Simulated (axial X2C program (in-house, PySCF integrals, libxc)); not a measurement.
# A two-component session on AtCo⁺: EOM-IP-CCSD levels

Wanted for AtCo⁺: EOM-IP-CCSD levels, at the two-component level.

Computed with an in-house X2C program for linear molecules on PySCF integrals. Level: two-component X2C with atomic mean-field terms, At dyall-cv3z, Co dyall-cv3z.

All values are calculated.

### Step 1. Input

Contents of task.json:

```json
{
 "zs": [
  85,
  27
 ],
 "q": 1,
 "bas": [
  "dyall-cv3z",
  "dyall-cv3z"
 ],
 "r0": 2.58,
 "eom": "ip",
 "rq": 0,
 "thr": -1.0,
 "nmax": 95,
 "grid": [
  1,
  0.96,
  1.045,
  0.92,
  1.09,
  1.15
 ]
}
```

Keys: zs atomic numbers; q charge; bas basis sets; r0 starting distance in Å; eom kind of EOM run; thr threshold in hartree for freezing inner shells (an s shell follows its p shell); nmax most natural virtual spinors; grid distances as factors.

Run with:

```sh
$ python soeom.py task.json out
```

Nuclei are Gaussian, cores are contracted, and the Gaunt term is on.

### Step 2. EOM-IP-CCSD at 2.541 Å

Reference: the closed shell AtCo; 16 electrons correlated, 88 virtual spinors; roots sought by Ω: 1/2: 4, 3/2: 3, 5/2: 1.

Output:

```text
two-component X2C + atomic mean field  HF
basis functions 256  fitting functions 1417  grid points 5801
iter        total energy     max residual
   1     -24269.477875739     1.84e+01
   2     -24269.843083535     9.95e-02
   3     -24269.845661281     2.45e-01
   4     -24269.847813953     4.58e-02
   5     -24269.848089444     2.11e-02
   6     -24269.848240700     3.33e-02
   7     -24269.848264511     2.79e-03
   8     -24269.848271360     5.37e-03
   9     -24269.848277034     5.59e-03
  10     -24269.848283902     3.09e-03
  11     -24269.848291412     7.66e-04
  12     -24269.848297078     2.69e-03
  13     -24269.848299358     1.71e-03
  14     -24269.848299859     4.09e-04
  15     -24269.848299968     1.40e-04
  16     -24269.848300004     1.87e-04
  17     -24269.848300023     8.13e-05
  18     -24269.848300027     9.71e-06
  19     -24269.848300028     1.48e-05
  20     -24269.848300028     5.87e-06
  21     -24269.848300028     7.50e-07
converged
one-electron -34096.82607406  Coulomb 9845.98940743  exact exchange -473.59167116  xc functional 0.00000000  nuclear repulsion 477.94635933  atomic mean-field constant -23.36632157
correlated 16  virtual 284  natural virtual 88  E(MP2) -0.475421906  MP2 remainder -0.052415981
iter   CCSD correlation   residual
   1     -0.397157815   1.97e-01
   2     -0.414730575   1.15e-01
   3     -0.424755217   7.40e-02
   4     -0.429978403   5.00e-02
   5     -0.434566844   3.06e-02
   6     -0.435661027   1.49e-02
   7     -0.436028827   9.63e-03
   8     -0.436390093   6.71e-03
   9     -0.436451353   4.82e-03
  10     -0.436608328   2.78e-03
  11     -0.436586170   1.52e-03
  12     -0.436614310   9.77e-04
  13     -0.436615575   7.26e-04
  14     -0.436610256   5.85e-04
  15     -0.436608844   4.40e-04
  16     -0.436600562   3.44e-04
  17     -0.436593457   2.72e-04
  18     -0.436592294   2.17e-04
  19     -0.436586867   1.70e-04
  20     -0.436588492   1.23e-04
  21     -0.436587586   8.95e-05
  22     -0.436587658   6.10e-05
  23     -0.436587778   4.01e-05
  24     -0.436587556   2.84e-05
  25     -0.436587142   2.08e-05
  26     -0.436586975   1.61e-05
  27     -0.436586516   1.28e-05
  28     -0.436586453   1.03e-05
  29     -0.436586267   8.63e-06
  30     -0.436586283   7.37e-06
(T) -0.025956518  T1 0.0397  D1 0.0953  max T2 0.114
EOM-IP-CCSD roots
2*Omega      energy/Eh   energy/eV  one-particle weight
    1       0.30739124      8.3645      0.912
    1       0.31917469      8.6852      0.790
    1       0.35828297      9.7494      0.734
    1       0.39150215     10.6533      0.043
    3       0.29208721      7.9481      0.944
    3       0.34761838      9.4592      0.689
    3       0.40470883     11.0127      0.000
    5       0.33459404      9.1048      0.661
```

T1 in the output is the amplitude norm over the root of the electron number; divide by √2 for the Lee–Taylor value.

| Ω | vertical IE (eV) | above lowest (cm⁻¹) | spinor | weight |
| --- | --- | --- | --- | --- |
| 3/2 | 7.948 | 0 | 86% At pπ | 0.94 |
| 1/2 | 8.365 | 3360 | 32% At pσ, 25% At pπ, 21% Co dσ | 0.91 |
| 1/2 | 8.685 | 5950 | 47% Co dπ, 30% Co dσ, 20% At pπ | 0.79 |
| 5/2 | 9.105 | 9330 | 100% Co dδ | 0.66 |
| 3/2 | 9.459 | 12190 | 53% Co dδ, 39% Co dπ, 8% At pπ | 0.69 |
| 1/2 | 9.749 | 14530 | 43% Co dπ, 26% Co dσ, 16% At pπ | 0.73 |

Run time: 21 s. Hardware: 1 thread of Arm Neoverse V1, shared host; peak memory 1 GiB.

### Step 3. EOM-IP-CCSD at 2.439 Å

| Ω | vertical IE (eV) | above lowest (cm⁻¹) | spinor | weight |
| --- | --- | --- | --- | --- |
| 3/2 | 8.024 | 0 | 81% At pπ, 8% Co dδ, 7% Co pπ | 0.94 |
| 1/2 | 8.366 | 2760 | 29% At pσ, 28% Co dσ, 21% At pπ | 0.90 |
| 1/2 | 8.601 | 4650 | 51% Co dπ, 23% At pπ, 22% Co dσ | 0.79 |
| 5/2 | 9.032 | 8130 | 100% Co dδ | 0.65 |
| 3/2 | 9.450 | 11500 | 47% Co dδ, 39% Co dπ, 13% At pπ | 0.69 |
| 1/2 | 9.825 | 14530 | 38% Co dπ, 24% Co dσ, 20% At pπ | 0.74 |

Wall time 28 s (1 thread of Arm Neoverse V1, shared host); peak memory 1.1 GiB.

### Step 4. EOM-IP-CCSD at 2.655 Å

| Ω | vertical IE (eV) | above lowest (cm⁻¹) | spinor | weight |
| --- | --- | --- | --- | --- |
| 3/2 | 7.852 | 0 | 89% At pπ | 0.95 |
| 1/2 | 8.336 | 3910 | 35% At pσ, 31% At pπ, 14% Co sσ | 0.93 |
| 1/2 | 8.788 | 7550 | 42% Co dπ, 40% Co dσ, 16% At pπ | 0.78 |
| 5/2 | 9.198 | 10860 | 100% Co dδ | 0.67 |
| 3/2 | 9.508 | 13360 | 57% Co dδ, 39% Co dπ | 0.69 |
| 1/2 | 9.714 | 15010 | 50% Co dπ, 29% Co dσ, 11% At pπ | 0.72 |

Run time: 27 s. Hardware: 1 thread of Arm Neoverse V1, shared host; peak memory 1.1 GiB.

### Step 5. EOM-IP-CCSD at 2.338 Å

| Ω | vertical IE (eV) | above lowest (cm⁻¹) | spinor | weight |
| --- | --- | --- | --- | --- |
| 3/2 | 8.086 | 0 | 76% At pπ, 11% Co dδ, 7% Co pπ | 0.93 |
| 1/2 | 8.359 | 2200 | 32% Co dσ, 28% At pσ, 18% At pπ | 0.88 |
| 1/2 | 8.521 | 3510 | 53% Co dπ, 24% At pπ, 18% Co dσ | 0.79 |
| 5/2 | 8.971 | 7140 | 100% Co dδ | 0.64 |
| 3/2 | 9.483 | 11260 | 40% Co dδ, 39% Co dπ, 19% At pπ | 0.68 |
| 1/2 | 9.939 | 14950 | 34% Co dπ, 23% At pπ, 22% Co dσ | 0.74 |

It took 27 s on 1 thread of Arm Neoverse V1, shared host; peak memory 1.1 GiB.

### Step 6. EOM-IP-CCSD at 2.770 Å

| Ω | vertical IE (eV) | above lowest (cm⁻¹) | spinor | weight |
| --- | --- | --- | --- | --- |
| 3/2 | 7.751 | 0 | 91% At pπ | 0.95 |
| 1/2 | 8.273 | 4210 | 37% At pσ, 34% At pπ, 14% Co sσ | 0.94 |
| 1/2 | 8.898 | 9250 | 49% Co dσ, 37% Co dπ, 13% At pπ | 0.78 |
| 5/2 | 9.301 | 12500 | 100% Co dδ | 0.67 |
| 3/2 | 9.584 | 14780 | 60% Co dδ, 38% Co dπ | 0.70 |
| 1/2 | 9.726 | 15930 | 56% Co dπ, 31% Co dσ, 7% At pπ | 0.71 |

Wall time 23 s (1 thread of Arm Neoverse V1, shared host); peak memory 1.1 GiB.

### Step 7. EOM-IP-CCSD at 2.922 Å

| Ω | vertical IE (eV) | above lowest (cm⁻¹) | spinor | weight |
| --- | --- | --- | --- | --- |
| 3/2 | 7.617 | 0 | 94% At pπ | 0.95 |
| 1/2 | 8.145 | 4260 | 39% At pσ, 36% At pπ, 15% Co sσ | 0.95 |
| 1/2 | 9.051 | 11570 | 56% Co dσ, 34% Co dπ, 9% At pπ | 0.77 |
| 5/2 | 9.444 | 14740 | 100% Co dδ | 0.67 |
| 3/2 | 9.708 | 16870 | 62% Co dδ, 37% Co dπ | 0.70 |
| 1/2 | 9.797 | 17580 | 61% Co dπ, 33% Co dσ | 0.68 |

Wall time 20 s (1 thread of Arm Neoverse V1, shared host); peak memory 1.1 GiB.

### Step 8. Curves of the states

Energies in eV from the lowest point of the lowest state; states are followed by energy order within each Ω.

| R (Å) | (1)Ω=3/2 | (1)Ω=1/2 | (2)Ω=1/2 | (1)Ω=5/2 | (2)Ω=3/2 | (3)Ω=1/2 |
| --- | --- | --- | --- | --- | --- | --- |
| 2.338 | 0.2885 | 0.5616 | 0.7237 | 1.1738 | 1.6849 | 2.1418 |
| 2.439 | 0.1057 | 0.4477 | 0.6821 | 1.1140 | 1.5313 | 1.9070 |
| 2.541 | 0.0202 | 0.4367 | 0.7573 | 1.1769 | 1.5313 | 1.8215 |
| 2.655 | 0.0000 | 0.4844 | 0.9359 | 1.3464 | 1.6558 | 1.8616 |
| 2.770 | 0.0326 | 0.5551 | 1.1798 | 1.5827 | 1.8653 | 2.0081 |
| 2.922 | 0.1269 | 0.6555 | 1.5611 | 1.9546 | 2.2181 | 2.3069 |

Constants where the minimum is well bracketed (masses 209.987 and 58.933 u):

| state | Te (cm⁻¹) | Re (Å) | ωe (cm⁻¹) |
| --- | --- | --- | --- |
| (1)Ω=3/2 | 0 | 2.634 | 159.3 |
| (1)Ω=1/2 | 3500 | 2.503 | 192.6 |
| (2)Ω=1/2 | 5490 | 2.419 | 266.3 |
| (1)Ω=5/2 | 8990 | 2.432 | 267.2 |
| (2)Ω=3/2 | 12230 | 2.489 | 269.9 |
| (3)Ω=1/2 | 14680 | 2.561 | 250.4 |

### Step 9. Results

| quantity | value |
| --- | --- |
| lowest root at 2.541 Å | Ω = 3/2, 7.948 eV |
| next root led by one particle | Ω = 1/2, about 3360 cm⁻¹ higher |
| T1 of the reference | 0.028 |
| lowest state, Re and ωe | 2.634 Å, 159.3 cm⁻¹ |

In words: Removing an electron from the reference determinant of AtCo costs 7.95 eV and empties a spinor of 86% At pπ. The closed-shell reference lies 1.22 eV above the lowest determinant found, so these energies count from an excited configuration. Errors of 0.1 to 0.3 eV are usual at this size, and roots led by higher excitations are left out, so the list is incomplete, and low states of that kind can be missing. T1 or the largest double amplitude of the reference is raised, which lowers the reliability. The bond is 0.135 Å longer than in the closed-shell reference at CCSD (2.499 Å).
